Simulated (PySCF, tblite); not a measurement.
# C₄H₆Cl₂Ge: geometry, infrared bands and NMR shifts

Aim: predict the infrared bands and NMR shifts of C₄H₆Cl₂Ge (`ClC1=[CH][GeH2][CH2][C@H]1Cl`).

Computed with tblite 0.8.0 and PySCF 2.14.0, with density-fitted response routines of our own, on a single molecule in the gas phase. Atoms are numbered from 0 throughout.

### Step 1. Starting geometry

13 atoms, charge 0, multiplicity 1; geometry from: force field or distance geometry start.

Bonds of the start (Å): Cl0–C1 1.77, C1–C2 1.32, C2–Ge3 1.90, Ge3–C4 1.94, C4–C5 1.54, C5–Cl6 1.79, C5–C1 1.51, C2–H7 1.09, Ge3–H8 1.55, Ge3–H9 1.54, C4–H10 1.10, C4–H11 1.12, C5–H12 1.11.

### Step 2. Geometry optimisation with GFN2-xTB

What the job is given:

```
{"job": {"kind": "relax", "xc": "GFN2-xTB", "basis": "xTB"}, "charge": 0, "multiplicity": 1}
Cl     3.061700     0.490700     0.341800
C      1.306700     0.306200     0.191700
C      0.494700     1.262100     0.601600
Ge    -1.331000     0.830500     0.313100
C     -0.808300    -0.968800    -0.179700
C      0.706200    -0.923900    -0.451900
Cl     1.039200    -0.864400    -2.208100
H      0.827900     2.207400     1.033800
H     -2.144400     0.837800     1.638200
H     -1.930100     1.614800    -0.864700
H     -1.025200    -1.648600     0.663000
H     -1.385900    -1.308700    -1.073100
H      1.184000    -1.834500    -0.023400
```

Launch:

```
> OMP_NUM_THREADS=1 python probes_run.py task.json out
```

One launch serves the whole session: the jobs run in the order shown.

Log:

```text
step      E/eV     max force
  0    -615.17765    1.405
  1    -615.26207    0.726
  2    -615.30260    0.515
  3    -615.33780    0.548
  4    -615.37475    0.548
  5    -615.39346    0.318
  6    -615.40482    0.324
  7    -615.41391    0.278
  8    -615.42229    0.278
  9    -615.42715    0.166
 10    -615.42959    0.104
 11    -615.43118    0.113
 12    -615.43282    0.120
 13    -615.43404    0.089
 14    -615.43470    0.062
 15    -615.43511    0.056
 16    -615.43564    0.059
 17    -615.43641    0.083
 18    -615.43734    0.090
 19    -615.43821    0.072
 20    -615.43904    0.072
 21    -615.44007    0.090
 22    -615.44148    0.122
 23    -615.44331    0.143
 24    -615.44545    0.152
 25    -615.44773    0.137
 26    -615.45005    0.137
 27    -615.45247    0.146
 28    -615.45477    0.119
 29    -615.45685    0.118
 30    -615.45899    0.124
 31    -615.46099    0.100
 32    -615.46260    0.112
 33    -615.46414    0.086
 34    -615.46600    0.117
 35    -615.46827    0.151
 36    -615.47094    0.145
 37    -615.47367    0.108
 38    -615.47534    0.104
 39    -615.47692    0.130
 40    -615.47836    0.102
 41    -615.47936    0.068
 42    -615.48009    0.075
 43    -615.48103    0.115
 44    -615.48279    0.159
 45    -615.48477    0.151
 46    -615.48630    0.102
 47    -615.48697    0.049
 48    -615.48730    0.043
 49    -615.48762    0.052
 50    -615.48800    0.055
 51    -615.48839    0.054
 52    -615.48871    0.033
 53    -615.48895    0.041
 54    -615.48918    0.044
 55    -615.48941    0.048
 56    -615.48959    0.039
 57    -615.48969    0.024
 58    -615.48974    0.018
 59    -615.48980    0.020
 60    -615.48986    0.025
 61    -615.48991    0.024
 62    -615.48994    0.018
 63    -615.48997    0.013
 64    -615.48998    0.009
```

Along the way: (not every step is listed)

| step | energy from step 0 (eV) | largest force (eV/Å) |
| --- | --- | --- |
| 0 | 0.0000 | 1.4053 |
| 1 | -0.0844 | 0.7256 |
| 2 | -0.1250 | 0.5145 |
| 3 | -0.1602 | 0.5481 |
| 4 | -0.1971 | 0.5483 |
| 5 | -0.2158 | 0.3176 |
| 6 | -0.2272 | 0.3235 |
| 7 | -0.2363 | 0.2783 |
| 8 | -0.2446 | 0.2776 |
| 13 | -0.2564 | 0.0893 |
| 18 | -0.2597 | 0.0902 |
| 23 | -0.2657 | 0.1433 |
| 28 | -0.2771 | 0.1185 |
| 33 | -0.2865 | 0.0863 |
| 38 | -0.2977 | 0.1038 |
| 43 | -0.3034 | 0.1145 |
| 48 | -0.3097 | 0.0431 |
| 53 | -0.3113 | 0.0405 |
| 58 | -0.3121 | 0.0183 |
| 59 | -0.3121 | 0.0195 |
| 60 | -0.3122 | 0.0255 |
| 61 | -0.3123 | 0.0242 |
| 62 | -0.3123 | 0.0184 |
| 63 | -0.3123 | 0.0130 |
| 64 | -0.3123 | 0.0090 |

Close pairs (by a distance rule), those that changed most:

| bond | before (Å) | after (Å) | change (Å) |
| --- | --- | --- | --- |
| Ge3–H8 | 1.555 | 1.501 | -0.053 |
| C2–Ge3 | 1.898 | 1.949 | +0.051 |
| Cl0–C1 | 1.771 | 1.722 | -0.049 |
| Ge3–C4 | 1.937 | 1.982 | +0.044 |
| Ge3–H9 | 1.537 | 1.498 | -0.039 |
| C4–H11 | 1.117 | 1.087 | -0.030 |
| C5–H12 | 1.114 | 1.091 | -0.023 |
| C4–C5 | 1.539 | 1.518 | -0.022 |

The next job starts from the end point, and lists it.

### Step 3. Infrared spectrum with GFN2-xTB

What the job is given:

```
{"job": {"kind": "ir", "xc": "GFN2-xTB", "basis": "xTB"}, "charge": 0, "multiplicity": 1}
Cl     3.001129     0.204253     0.492545
C      1.293969     0.264112     0.271504
C      0.517616     1.269743     0.655714
Ge    -1.324180     0.831109     0.194643
C     -0.765542    -1.054068    -0.051375
C      0.678070    -0.875010    -0.484654
Cl     0.651575    -0.356352    -2.203707
H      0.904323     2.141574     1.152667
H     -2.299542     1.072870     1.310141
H     -1.829857     1.514399    -1.038481
H     -0.791850    -1.583827     0.902284
H     -1.317765    -1.642984    -0.778989
H      1.277666    -1.785331    -0.440020
```

Log:

```text
mode    cm-1     km/mol
  1      67.6      1.02
  2     128.0      0.34
  3     179.0      0.34
  4     253.1      3.33
  5     292.3      7.91
  6     320.9      2.80
  7     417.9     20.45
  8     475.2     34.46
  9     518.3     10.70
 10     543.8      8.45
 11     593.3     83.12
 12     623.0     53.45
 13     672.6     56.68
 14     693.1     26.62
 15     786.8      0.82
 16     806.6     66.50
 17     819.6     35.40
 18     826.9    238.83
 19     957.7      3.93
 20    1035.9      0.22
 21    1098.3      2.74
 22    1149.0     35.53
 23    1166.5     20.82
 24    1199.7      3.72
 25    1266.8      7.46
 26    1440.0     10.34
 27    1612.9     88.10
 28    1982.4    236.69
 29    2039.1    403.22
 30    2960.5     11.75
 31    2965.9     26.48
 32    3015.8     13.40
 33    3111.3     13.06
```

Which atoms move in the most intense modes:

| cm⁻¹ | km/mol | atoms |
| --- | --- | --- |
| 593 | 83.1 | H9 50 %, H8 33 % |
| 623 | 53.5 | C4 46 %, H8 11 % |
| 673 | 56.7 | C5 29 %, C2 17 %, C1 12 % |
| 807 | 66.5 | H7 25 %, H11 19 %, C4 13 %, H10 12 % |
| 827 | 238.8 | H8 48 %, H9 48 % |
| 1613 | 88.1 | C1 56 %, C2 41 % |
| 1982 | 236.7 | H8 66 %, H9 33 % |
| 2039 | 403.2 | H9 65 %, H8 33 % |

### Step 4. NMR shieldings: PBE0/pcSseg-1

Same as in step 3 but for these lines:

```diff
@@ -1,2 +1,2 @@
-{"job": {"kind": "ir", "xc": "GFN2-xTB", "basis": "xTB"}, "charge": 0, "multiplicity": 1}
+{"job": {"kind": "nmr", "xc": "PBE0", "basis": "pcSseg-1"}, "charge": 0, "multiplicity": 1}
 Cl     3.001129     0.204253     0.492545
```

Method: GIAO PBE0/pcSseg-1 NMR shielding, non-relativistic, gas phase.

Log:

```text
coarse grid: 55600 points
cycle   1  E = -3152.3061738802  dE =  3.134e-01  |g| = 9.234e-01  |ddm| = 3.620e+00
cycle   2  E = -3152.2583386512  dE =  4.784e-02  |g| = 9.972e-01  |ddm| = 1.108e+00
cycle   3  E = -3152.3777748167  dE = -1.194e-01  |g| = 1.762e-01  |ddm| = 7.451e-01
cycle   4  E = -3152.3839948061  dE = -6.220e-03  |g| = 8.605e-02  |ddm| = 2.273e-01
cycle   5  E = -3152.3856057522  dE = -1.611e-03  |g| = 7.938e-03  |ddm| = 7.831e-02
cycle   6  E = -3152.3856196739  dE = -1.392e-05  |g| = 2.518e-03  |ddm| = 1.183e-02
cycle   7  E = -3152.3856209687  dE = -1.295e-06  |g| = 8.060e-04  |ddm| = 3.306e-03
final grid: 113600 points
cycle   8  E = -3152.3856197028  dE =  7.199e-08  |g| = 1.000e-03  |ddm| = 2.007e-03
cycle   9  E = -3152.3856194910  dE =  2.118e-07  |g| = 1.357e-03  |ddm| = 2.256e-03
cycle  10  E = -3152.3856199446  dE = -4.536e-07  |g| = 9.051e-05  |ddm| = 1.344e-03
cycle  11  E = -3152.3856199464  dE = -1.842e-09  |g| = 1.751e-05  |ddm| = 1.156e-04
cycle  12  E = -3152.3856199465  dE = -5.775e-11  |g| = 2.483e-06  |ddm| = 1.766e-05
converged SCF energy = -3152.3856199465

GIAO shielding tensors (ppm)
atom      isotropic    diamagn.    paramagn.     s11        s22        s33       span
  0 Cl     673.113    1145.675    -472.562    443.161    623.529    952.649    509.488
  1 C       22.833     254.996    -232.162    -95.142     66.698     96.944    192.086
  2 C       53.726     253.441    -199.714    -53.125     55.230    159.074    212.200
  3 Ge    1450.789    2753.203   -1302.413   1343.781   1440.316   1568.271    224.490
  4 C      156.964     247.797     -90.833    137.878    152.277    180.736     42.858
  5 C      114.616     245.678    -131.062    105.044    114.895    123.908     18.864
  6 Cl     695.883    1146.776    -450.893    438.966    609.887   1038.796    599.830
  7 H       25.191      30.676      -5.485     22.894     24.877     27.803      4.909
  8 H       27.301      27.814      -0.513     20.779     21.267     39.857     19.078
  9 H       26.718      27.626      -0.909     19.705     22.513     37.935     18.230
 10 H       30.023      29.416       0.607     24.619     27.308     38.143     13.524
 11 H       29.929      29.267       0.662     25.283     27.724     36.780     11.497
 12 H       27.163      29.708      -2.544     24.226     24.999     32.264      8.038
```

Wall time 58 s (1 thread of Arm Neoverse N1, shared host); peak memory 0.98 GiB.

Shifts follow as δ = σ(reference) − σ, with reference shieldings (ppm) from runs at the same level and on the same kind of geometry: 1H TMS 31.72, 13C TMS 186.9, 73Ge GeMe4 1331, 35Cl HCl 950. The references are single molecules in the gas phase.

| atoms | environment | σ (ppm) | δ (ppm) |
| --- | --- | --- | --- |
| C1 | fully substituted alkene carbon | 22.8 | 164.1 |
| C2 | alkene CH | 53.7 | 133.2 |
| C5 | allylic sp3 CH bonded to Cl | 114.6 | 72.3 |
| C4 | sp3 CH2 bonded to Ge | 157.0 | 30.0 |
| H7 | hydrogen on an alkene CH | 25.19 | 6.53 |
| H9 | hydrogen on a germanium bonded to 2 C, in a 5-membered ring | 26.72 | 5.00 |
| H12 | hydrogen on an allylic sp3 CH bonded to Cl | 27.16 | 4.55 |
| H8 | hydrogen on a germanium bonded to 2 C, in a 5-membered ring | 27.30 | 4.42 |
| H11 | hydrogen on an sp3 CH2 bonded to Ge | 29.93 | 1.79 |
| H10 | hydrogen on an sp3 CH2 bonded to Ge | 30.02 | 1.69 |
| Cl0 | chlorine bonded to C | 673 | 277 |
| Cl6 | chlorine bonded to C | 696 | 254 |
| Ge3 | germanium bonded to 2 C, 2 H, in a 5-membered ring | 1451 | -120 |

The run also stored atomic charges by several schemes (e):

| atoms | Mulliken | IAO | Hirshfeld | ESP fit |
| --- | --- | --- | --- | --- |
| Cl0 | -0.06 | -0.02 | -0.03 | -0.05 |
| C1 | -0.09 | -0.01 | 0.01 | -0.04 |
| C2 | -0.25 | -0.40 | -0.15 | -0.22 |
| Ge3 | 0.47 | 0.64 | 0.34 | 0.35 |
| C4 | -0.34 | -0.50 | -0.16 | -0.29 |
| C5 | -0.25 | -0.09 | 0.00 | -0.09 |
| Cl6 | -0.08 | -0.11 | -0.06 | -0.13 |

Mayer bond orders: Cl0–C1 1.08, C1–C2 1.73, C2–Ge3 0.87, Ge3–C4 0.93, C4–C5 0.99, C5–Cl6 1.01, C5–C1 0.93.

Ring of atoms C1, C2, Ge3, C4, C5: NICS(0) -3.0, NICS(1) -3.4, NICS(1)zz -2.5 ppm (means of both faces).

### Step 5. Results

| quantity | value |
| --- | --- |
| strongest single infrared mode (GFN2-xTB) | 2039 cm⁻¹, 403 km/mol |
| zero-point energy (GFN2-xTB) | 51.5 kcal/mol |
| 13C shifts against TMS (PBE0/pcSseg-1) | 164.1, 133.2, 72.3, 30.0 ppm |
| 1H shifts against TMS (PBE0/pcSseg-1) | 6.53, 5.00, 4.55, 4.42, 1.79, 1.69 ppm |
| 35Cl shifts against HCl (PBE0/pcSseg-1) | 277, 254 ppm |
| 73Ge shifts against GeMe4 (PBE0/pcSseg-1) | -120 ppm |

What this shows: The optimisation took 64 steps and gained 0.312 eV; among the close pairs (by a distance rule), Ge3–H8 changed most, from 1.555 to 1.501 Å. All 33 modes are real, so the xTB geometry is a minimum. The strongest single mode, at 2039 cm⁻¹, moves mainly H9 and H8. Unscaled tight-binding wavenumbers are off by several per cent, some by more. Its intensities can rank the bands wrongly. H7 (hydrogen on an alkene CH) lies farthest downfield among hydrogen, at 6.53 ppm; olefinic region. At PBE0/pcSseg-1: The widest tensor belongs to Cl6: span 600 ppm, with a paramagnetic part of -451 ppm. Spin-orbit coupling is left out, which matters for shieldings and couplings at and beside the heavy atoms.
